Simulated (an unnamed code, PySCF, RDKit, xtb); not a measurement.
**C5H6O2S2: which of the isomers drawn lies lowest?**

A sample of isomers of C5H6O2S2 is drawn. Aim: find which of them has the lowest free energy at 298.15 K, then its properties. The sample is small against all isomers, and the most stable one of this formula need not be in it.

Plan: many cheap relaxations first (GFN2-xTB), then density-functional screening, relaxation at PBE-D3(BJ)/def2-SVP, vibrations (at GFN2-xTB) and a final energy. The numbers are computed, not measured.

## (1) Drawing up candidates

Isomers were taken from a list of plausible structures; this is a sample, not all of them. That gives 12 candidates.

| label | SMILES | spin |
| --- | --- | --- |
| c192 | O=C[C@@H]1SC[C@@H](C=O)S1 | singlet |
| c406 | CSC1=CC=CS1(=O)=O | singlet |
| c496 | C=CC(=C=S)S(C)(=O)=O | singlet |
| c503 | C=CCS(=O)(=O)C=C=S | singlet |
| c509 | C#CCC(=S)S(C)(=O)=O | singlet |
| c533 | CC(=S)[C@@H]1C(=O)C[S@]1=O | singlet |
| c559 | C[S@](=O)c1ccc(S)o1 | singlet |
| c646 | C[S@](=O)c1cscc1O | singlet |
| c773 | C[S@](=O)c1sccc1O | singlet |
| c797 | C#C[C@]1(S(C)(=O)=O)CS1 | singlet |
| c847 | CSC(=C=S)CC(=O)O | singlet |
| c985 | COc1sc(=O)sc1C | singlet |

Candidates are built by distance geometry, with a force field where one applies, in up to four conformers (letters a to d).

## (2) Cheap relaxation of all starts

All 24 starts are relaxed the same way. One of them, c773a (taken from a list of plausible isomers, embedded by distance geometry and MMFF94), in full:

File start.xyz:

```xyz
15
c773a
C      1.345796    -0.666449     1.421926
C     -0.410628    -0.261039    -0.619108
C     -2.234880    -1.535017    -1.569992
C     -2.604938    -0.313708    -1.147189
C     -1.527729     0.447339    -0.625835
O      0.994249     1.789928     0.373868
O     -1.682710     1.704708    -0.156331
S      1.211758     0.367023    -0.021203
S     -0.566832    -1.804146    -1.315634
H      1.447704    -1.706540     1.169058
H      2.191922    -0.333082     2.016660
H      0.470959    -0.570321     2.035846
H     -2.812713    -2.296453    -2.054005
H     -3.615856     0.124044    -1.246333
H     -0.807776     2.043670     0.141694
```

The run is started by

```sh
$ xtb start.xyz --gfn 2 --opt
```

Standard output, cut to the lines that bear on the results:

```text
* xtb version 6.7.1
[...]
          :  # basis functions                  54          :
[...]
          :  # electrons                        50          :
[...]
          :  Hamiltonian                  GFN2-xTB          :
[...]
          :  net charge                          0          :
          :  unpaired electrons                  0          :
[...]
   *** convergence criteria satisfied after 13 iterations ***
[...]
   *** GEOMETRY OPTIMIZATION CONVERGED AFTER 10 ITERATIONS ***
[...]
   *** convergence criteria satisfied after 3 iterations ***
[...]
         ::                     SUMMARY                     ::
         :::::::::::::::::::::::::::::::::::::::::::::::::::::
         :: total energy             -28.350160794565 Eh    ::
         :: gradient norm              0.000427573247 Eh/a0 ::
         :: HOMO-LUMO gap              3.309917467701 eV    ::
         ::.................................................::
         :: SCC energy               -28.632700343876 Eh    ::
         :: -> isotropic ES            0.056317508052 Eh    ::
         :: -> anisotropic ES         -0.001148261470 Eh    ::
         :: -> anisotropic XC          0.005683604634 Eh    ::
         :: -> dispersion             -0.015162198369 Eh    ::
         :: repulsion energy           0.282539549311 Eh    ::
         :: add. restraining           0.000000000000 Eh    ::
         :: total charge               0.000000000000 e     ::
         :::::::::::::::::::::::::::::::::::::::::::::::::::::
[...]
        25        2.0000           -0.3841402             -10.4530 (HOMO)
        26                         -0.2625030              -7.1431 (LUMO)
[...]
          | TOTAL ENERGY              -28.350160794565 Eh   |
          | GRADIENT NORM               0.000427573247 Eh/α |
          | HOMO-LUMO GAP               3.309917467701 eV   |
           -------------------------------------------------
[...]
```

## (3) What the search left

24 of the 24 relaxations converged; 1 ended on a minimum already found. 23 distinct structures remain, the lowest 22 here:

| label | start | SMILES after | spin | energy (kcal/mol) |
| --- | --- | --- | --- | --- |
| c985a | drawn | COc1sc(=O)sc1C | singlet | 0.0 |
| c773a | drawn | C[S@](=O)c1sccc1O | singlet | 18.5 |
| c559a | drawn | C[S@](=O)c1ccc(S)o1 | singlet | 22.7 |
| c646a | drawn | C[S@](=O)c1cscc1O | singlet | 23.5 |
| c773b | drawn | C[S@](=O)c1sccc1O | singlet | 24.9 |
| c646b | drawn | C[S@](=O)c1cscc1O | singlet | 24.9 |
| c847a | drawn | CSC(=C=S)CC(=O)O | singlet | 25.3 |
| c847b | drawn | CSC(=C=S)CC(=O)O | singlet | 25.3 |
| c533b | drawn | CC(=S)[C@@H]1C(=O)C[S@]1=O | singlet | 29.9 |
| c533a | drawn | CC(=S)[C@@H]1C(=O)C[S@]1=O | singlet | 31.8 |
| c192a | drawn | O=C[C@@H]1SC[C@@H](C=O)S1 | singlet | 32.4 |
| c192c | drawn | O=C[C@@H]1SC[C@@H](C=O)S1 | singlet | 32.5 |
| c192b | drawn | O=C[C@@H]1SC[C@@H](C=O)S1 | singlet | 33.5 |
| c192d | drawn | O=C[C@@H]1SC[C@@H](C=O)S1 | singlet | 33.7 |
| c406a | drawn | CSC1=CC=CS1(=O)=O | singlet | 40.8 |
| c496a | drawn | C=CC(=C=S)S(C)(=O)=O | singlet | 59.2 |
| c503b | drawn | C=CCS(=O)(=O)C=C=S | singlet | 63.6 |
| c503a | drawn | C=CCS(=O)(=O)C=C=S | singlet | 64.1 |
| c503d | drawn | C=CCS(=O)(=O)C=C=S | singlet | 64.2 |
| c503c | drawn | C=CCS(=O)(=O)C=C=S | singlet | 64.5 |
| c797b | drawn | C#C[C@]1(S(C)(=O)=O)CS1 | singlet | 67.0 |
| c509b | drawn | C#CCC(=S)S(C)(=O)=O | singlet | 76.0 |

## (4) Screening with a density functional

A choice of the minima (the low ones first, few conformers of a pattern, up to a cap) and the lowest that fell apart get a single point at r2SCAN-D4/def2-SVP on the tight-binding geometry, and one at HF/STO-3G for comparison. The lowest singlets are also tried as triplets at the same geometry (label ending in t). The first, c985a:

File input.yaml:

```yaml
crystal:
  periodic: [false, false, false]
  atoms:
    - {symbol: C, position_ang: [-1.569607, -1.384883, 3.182606]}
    - {symbol: C, position_ang: [0.352506, -0.796540, 1.945987]}
    - {symbol: C, position_ang: [2.896442, -1.424233, 2.297734]}
    - {symbol: C, position_ang: [1.013155, -0.037322, 1.054582]}
    - {symbol: C, position_ang: [0.377745, 0.926555, 0.110180]}
    - {symbol: O, position_ang: [-0.991367, -0.773146, 2.049706]}
    - {symbol: O, position_ang: [3.924945, -1.892965, 2.679896]}
    - {symbol: S, position_ang: [1.314469, -1.866395, 2.970941]}
    - {symbol: S, position_ang: [2.757774, -0.227391, 1.012879]}
    - {symbol: H, position_ang: [-1.352743, -2.456585, 3.204240]}
    - {symbol: H, position_ang: [-2.641860, -1.229458, 3.086466]}
    - {symbol: H, position_ang: [-1.210210, -0.926888, 4.107781]}
    - {symbol: H, position_ang: [0.834217, 1.909841, 0.211259]}
    - {symbol: H, position_ang: [-0.684485, 0.993784, 0.327757]}
    - {symbol: H, position_ang: [0.511017, 0.594602, -0.918546]}
basis:
  gaussian:
    orbitals: def2-SVP
hamiltonian:
  xc: {name: r2SCAN}
  dispersion: d4
scf:
  lower_state_search: "off"
```

The run is started by

```sh
$ dft run input.yaml --threads 4 --pin off --max-ram 7830MiB --events-out events.jsonl --progress --plain --runs-dir runs
```

Standard output, cut to the lines that bear on the results:

```text
Warning: RAYON_NUM_THREADS=4 ignored (pool sized by the plan → 4); use --threads N
Functional definition: r2SCAN
  name "r2SCAN"
[...]
1834 factors; their error is unknown
[...]
mean field -31026.83508143 eV, -1140.2151584985 hartree, gradient 8.9e-6 eV, S^2 0.000000; 0 other end points of the search recorded, 0 dependent functions left out
reference -31026.83509148 eV, -1140.2151588676 hartree; 42, 42 occupied and 122, 122 virtual orbitals, 1834 factors
Total energy: -31026.96557865 eV, -1140.2199541827 hartree
Checks for a lower state left out: stability, starts, cluster_reference, orbital_swaps, neighbouring_geometries, increment
```

It took 3.3 s on 4 threads of Arm Neoverse V1, shared host; peak memory 0.24 GiB.

Relative energies in kcal/mol, each column from its lowest structure that stays in one piece:

| label | SMILES | spin | GFN2-xTB | HF/STO-3G | r2SCAN-D4/def2-SVP |
| --- | --- | --- | --- | --- | --- |
| c985a | COc1sc(=O)sc1C | singlet | 0.0 | 0.0 | 0.0 |
| c847a | CSC(=C=S)CC(=O)O | singlet | 25.3 | 54.7 | 7.7 |
| c847b | CSC(=C=S)CC(=O)O | singlet | 25.3 | 55.4 | 8.6 |
| c773a | C[S@](=O)c1sccc1O | singlet | 18.5 | 118.5 | 29.3 |
| c773b | C[S@](=O)c1sccc1O | singlet | 24.9 | 134.4 | 38.0 |
| c646a | C[S@](=O)c1cscc1O | singlet | 23.5 | 134.1 | 38.7 |
| c646b | C[S@](=O)c1cscc1O | singlet | 24.9 | 133.4 | 39.9 |
| c559a | C[S@](=O)c1ccc(S)o1 | singlet | 22.7 | 129.0 | 49.3 |
| c533b | CC(=S)[C@@H]1C(=O)C[S@]1=O | singlet | 29.9 | 160.2 | 51.4 |
| c847at | CSC(=C=S)CC(=O)O | triplet | – | – | 54.5 |
| c985at | COc1sc(=O)sc1C | triplet | – | – | 84.5 |

## (5) Third filter: density-functional geometries

3 candidates are relaxed at PBE-D3(BJ)/def2-SVP (chosen among the lowest in one piece, one conformer a pattern). The first, c985a:

input.yaml: that of step 4 with these lines changed.

```diff
@@ -1 +1,3 @@
+basis:
+  gaussian: {orbitals: def2-SVP}
 crystal:
@@ -18,9 +20,4 @@
     - {symbol: H, position_ang: [0.511017, 0.594602, -0.918546]}
-basis:
-  gaussian:
-    orbitals: def2-SVP
-hamiltonian:
-  xc: {name: r2SCAN}
-  dispersion: d4
-scf:
-  lower_state_search: "off"
+relax: {f_tol: 0.006}
+hamiltonian: {xc: pbe, dispersion: d3bj}
+scf: {lower_state_search: "off"}
```

The run is started by

```sh
$ dft run input.yaml --threads 4 --pin off --max-ram 7830MiB --events-out events.jsonl --progress --plain --runs-dir runs
```

Standard output:

```text
Warning: RAYON_NUM_THREADS=4 ignored (pool sized by the plan → 4); use --threads N
The last accepted step is kept in runs//last_step.txt (removed where the run ends without a failure and the disk answers)
Functional definition: PBE
  name "PBE"
  parameter kappa = 0.804
  parameter beta = 0.06672455060314922
  exchange = pbe_x(kappa = kappa, mu = beta*pi^2/3)
  correlation = pbe_c(beta = beta)
these checks for a lower state are left out or cut short: stability, starts, cluster_reference, orbital_swaps, neighbouring_geometries, increment
1834 factors; their error is unknown
mean field evaluation 1: about -30995.8822 eV, gradient 8.6e1 eV
mean field evaluation 2: about -30912.9220 eV, gradient 2.0e2 eV
mean field evaluation 4: about -31012.4032 eV, gradient 2.1e1 eV
mean field evaluation 8: about -31013.3450 eV, gradient 7.5e-1 eV
mean field evaluation 16: about -31013.2495 eV, gradient 2.2e-3 eV
mean field -31013.24945558 eV, -1139.7158959572 hartree, gradient 5.5e-6 eV, S^2 0.000000; 0 other end points of the search recorded, 0 dependent functions left out
the calculation of the forces begins
reference -31013.24949147 eV, -1139.7158972760 hartree; 42, 42 occupied and 122, 122 virtual orbitals, 1834 factors
relax step   1: F+E_penalty+E_count = -31013.73027785 eV  Δ(F+E_penalty+E_count) = +0.000e0 eV  max|allowed force component| = 1.496e0 eV/Å  Δτ_max = 0.0000 Å  (22 SCF iters, accepted)
these checks for a lower state are left out or cut short: stability, starts, cluster_reference, orbital_swaps, neighbouring_geometries, increment
1834 factors; their error is unknown
mean field evaluation 32: about -31013.3528 eV, gradient 1.1e-6 eV
mean field -31013.35283285 eV, -1139.7196950018 hartree, gradient 1.1e-6 eV, S^2 0.000000; 0 other end points of the search recorded, 0 dependent functions left out
the calculation of the forces begins
reference -31013.35286891 eV, -1139.7196963269 hartree; 42, 42 occupied and 122, 122 virtual orbitals, 1834 factors
relax step   2: F+E_penalty+E_count = -31013.82981265 eV  Δ(F+E_penalty+E_count) = -9.953e-2 eV  max|allowed force component| = 3.667e-1 eV/Å  Δτ_max = 0.0437 Å  (24 SCF iters, accepted)
these checks for a lower state are left out or cut short: stability, starts, cluster_reference, orbital_swaps, neighbouring_geometries, increment
1834 factors; their error is unknown
mean field -31013.36851742 eV, -1139.7202713990 hartree, gradient 1.2e-6 eV, S^2 0.000000; 0 other end points of the search recorded, 0 dependent functions left out
the calculation of the forces begins
reference -31013.36855347 eV, -1139.7202727237 hartree; 42, 42 occupied and 122, 122 virtual orbitals, 1834 factors
relax step   3: F+E_penalty+E_count = -31013.84395766 eV  Δ(F+E_penalty+E_count) = -1.415e-2 eV  max|allowed force component| = 2.769e-1 eV/Å  Δτ_max = 0.0384 Å  (24 SCF iters, accepted)
[... from here on, the SCF cycles and remarks between the steps are left out ...]
relax step   4: F+E_penalty+E_count = -31013.84489120 eV  Δ(F+E_penalty+E_count) = -9.335e-4 eV  max|allowed force component| = 1.648e-1 eV/Å  Δτ_max = 0.0510 Å  (23 SCF iters, accepted)
relax step   5: F+E_penalty+E_count = -31013.84100221 eV  Δ(F+E_penalty+E_count) = +3.889e-3 eV  max|allowed force component| = 3.211e-1 eV/Å  Δτ_max = 0.0266 Å  (23 SCF iters, rejected (line search))
relax step   6: F+E_penalty+E_count = -31013.84739042 eV  Δ(F+E_penalty+E_count) = -2.499e-3 eV  max|allowed force component| = 4.787e-2 eV/Å  Δτ_max = 0.0129 Å  (24 SCF iters, accepted)
relax step   7: F+E_penalty+E_count = -31013.85072885 eV  Δ(F+E_penalty+E_count) = -3.338e-3 eV  max|allowed force component| = 8.038e-2 eV/Å  Δτ_max = 0.1000 Å  (22 SCF iters, accepted)
relax step   8: F+E_penalty+E_count = -31013.84869725 eV  Δ(F+E_penalty+E_count) = +2.032e-3 eV  max|allowed force component| = 3.373e-1 eV/Å  Δτ_max = 0.1381 Å  (21 SCF iters, rejected (line search))
relax step   9: F+E_penalty+E_count = -31013.85146467 eV  Δ(F+E_penalty+E_count) = -7.358e-4 eV  max|allowed force component| = 1.735e-1 eV/Å  Δτ_max = 0.0691 Å  (22 SCF iters, accepted)
relax step  10: F+E_penalty+E_count = -31013.85375776 eV  Δ(F+E_penalty+E_count) = -2.293e-3 eV  max|allowed force component| = 1.076e-1 eV/Å  Δτ_max = 0.0664 Å  (21 SCF iters, accepted)
relax step  11: F+E_penalty+E_count = -31013.85486867 eV  Δ(F+E_penalty+E_count) = -1.111e-3 eV  max|allowed force component| = 9.252e-2 eV/Å  Δτ_max = 0.0423 Å  (22 SCF iters, accepted)
relax step  12: F+E_penalty+E_count = -31013.84606194 eV  Δ(F+E_penalty+E_count) = +8.807e-3 eV  max|allowed force component| = 2.802e-1 eV/Å  Δτ_max = 0.1687 Å  (20 SCF iters, rejected (line search))
relax step  13: F+E_penalty+E_count = -31013.85510395 eV  Δ(F+E_penalty+E_count) = -2.353e-4 eV  max|allowed force component| = 1.381e-1 eV/Å  Δτ_max = 0.0844 Å  (22 SCF iters, accepted)
relax step  14: F+E_penalty+E_count = -31013.85687437 eV  Δ(F+E_penalty+E_count) = -1.770e-3 eV  max|allowed force component| = 4.009e-2 eV/Å  Δτ_max = 0.0269 Å  (24 SCF iters, accepted)
relax step  15: F+E_penalty+E_count = -31013.85738305 eV  Δ(F+E_penalty+E_count) = -5.087e-4 eV  max|allowed force component| = 1.847e-2 eV/Å  Δτ_max = 0.0300 Å  (23 SCF iters, accepted)
relax step  16: F+E_penalty+E_count = -31013.85765051 eV  Δ(F+E_penalty+E_count) = -2.675e-4 eV  max|allowed force component| = 4.720e-2 eV/Å  Δτ_max = 0.0582 Å  (21 SCF iters, accepted)
relax step  17: F+E_penalty+E_count = -31013.85777520 eV  Δ(F+E_penalty+E_count) = -1.247e-4 eV  max|allowed force component| = 2.323e-2 eV/Å  Δτ_max = 0.0117 Å  (24 SCF iters, accepted)
relax step  18: F+E_penalty+E_count = -31013.85767869 eV  Δ(F+E_penalty+E_count) = +9.651e-5 eV  max|allowed force component| = 3.993e-2 eV/Å  Δτ_max = 0.0320 Å  (22 SCF iters, rejected (line search))
relax step  19: F+E_penalty+E_count = -31013.85787491 eV  Δ(F+E_penalty+E_count) = -9.970e-5 eV  max|allowed force component| = 3.205e-3 eV/Å  Δτ_max = 0.0157 Å  (24 SCF iters, accepted)
relax step  20: F+E_penalty+E_count = -31013.85789250 eV  Δ(F+E_penalty+E_count) = -1.759e-5 eV  max|allowed force component| = 4.007e-3 eV/Å  Δτ_max = 0.0130 Å  (24 SCF iters, accepted)
these checks for a lower state are left out or cut short: stability, starts, cluster_reference, orbital_swaps, neighbouring_geometries, increment
1834 factors; their error is unknown
mean field evaluation 160: about -31013.4814 eV, gradient 5.1e-4 eV
mean field -31013.38200970 eV, -1139.7207672310 hartree, gradient 1.2e-6 eV, S^2 0.000000; 0 other end points of the search recorded, 0 dependent functions left out
the calculation of the forces begins
reference -31013.38204531 eV, -1139.7207685398 hartree; 42, 42 occupied and 122, 122 virtual orbitals, 1834 factors
relax step  21: F+E_penalty+E_count = -31013.85789751 eV  Δ(F+E_penalty+E_count) = -5.015e-6 eV  max|allowed force component| = 4.229e-3 eV/Å  Δτ_max = 0.0084 Å  (25 SCF iters, accepted)
Total energy: -31013.85793313 eV, -1139.7382570944 hartree
Atom 0 at    -1.591876    -1.277489     3.143234 Å, force     0.001387     0.000322    -0.004019 eV/Å
Atom 1 at     0.383649    -0.993579     1.863907 Å, force    -0.000762     0.002203    -0.002877 eV/Å
Atom 2 at     2.980189    -1.493929     2.254801 Å, force     0.001756    -0.000071     0.001283 eV/Å
Atom 3 at     1.025603    -0.077312     1.080769 Å, force    -0.002323    -0.001923     0.001670 eV/Å
Atom 4 at     0.341298     0.937617     0.215857 Å, force     0.000499    -0.000271     0.000001 eV/Å
Atom 5 at    -0.964733    -1.121974     1.870775 Å, force     0.001040    -0.000081     0.004229 eV/Å
Atom 6 at     4.043388    -1.930031     2.625377 Å, force    -0.001195     0.000517    -0.000746 eV/Å
Atom 7 at     1.374195    -2.128113     2.816369 Å, force    -0.000776    -0.000677     0.000288 eV/Å
Atom 8 at     2.785103    -0.145297     1.079175 Å, force     0.001011     0.000193    -0.000781 eV/Å
Atom 9 at    -1.258514    -2.212737     3.646137 Å, force     0.000328     0.000313    -0.000530 eV/Å
Atom 10 at    -2.678755    -1.339817     2.951603 Å, force    -0.000548     0.000031     0.000509 eV/Å
Atom 11 at    -1.378261    -0.413803     3.809989 Å, force    -0.000228     0.000096     0.000111 eV/Å
Atom 12 at     0.691774     1.966782     0.439421 Å, force    -0.000463    -0.000750    -0.000102 eV/Å
Atom 13 at    -0.749721     0.888638     0.388697 Å, force     0.000799    -0.000318     0.000044 eV/Å
Atom 14 at     0.528659     0.750020    -0.862644 Å, force    -0.000528     0.000415     0.000920 eV/Å
Dipole moment:    -0.796778     0.300286     0.009744 e Å
Checks for a lower state left out: stability, starts, cluster_reference, orbital_swaps, neighbouring_geometries, increment
```

Run time: 41 s. Hardware: 4 threads of Arm Neoverse V1, shared host; peak memory 0.24 GiB.

Energy change by step (eV): 0.0000, -0.0995, -0.1137, -0.1146, -0.1107, -0.1171, -0.1205, -0.1184, -0.1212, -0.1235, -0.1246, -0.1158, -0.1248, -0.1266, -0.1271, -0.1274, -0.1275, -0.1274, -0.1276, -0.1276, -0.1276.

After the run. Bond lengths: C2–C4 1.366 Å, C4–C5 1.499 Å, C1–O6 1.427 Å, C2–O6 1.354 Å, C3–O7 1.207 Å, C2–S8 1.782 Å, C3–S8 1.816 Å, C3–S9 1.800 Å, C4–S9 1.761 Å, C1–H10 1.113 Å, C1–H11 1.105 Å, C1–H12 1.112 Å, C5–H13 1.110 Å, C5–H14 1.106 Å, C5–H15 1.111 Å. Some angles: C2–C4–C5 124.8°, C2–C4–S9 116.4°, C5–C4–S9 118.8°, C4–C2–O6 122.3°, C4–C2–S8 118.2°, O6–C2–S8 119.4°, C1–O6–C2 116.9°, O7–C3–S8 123.9°, O7–C3–S9 124.5°, S8–C3–S9 111.6°.

(Continued in part 2 of 3.)
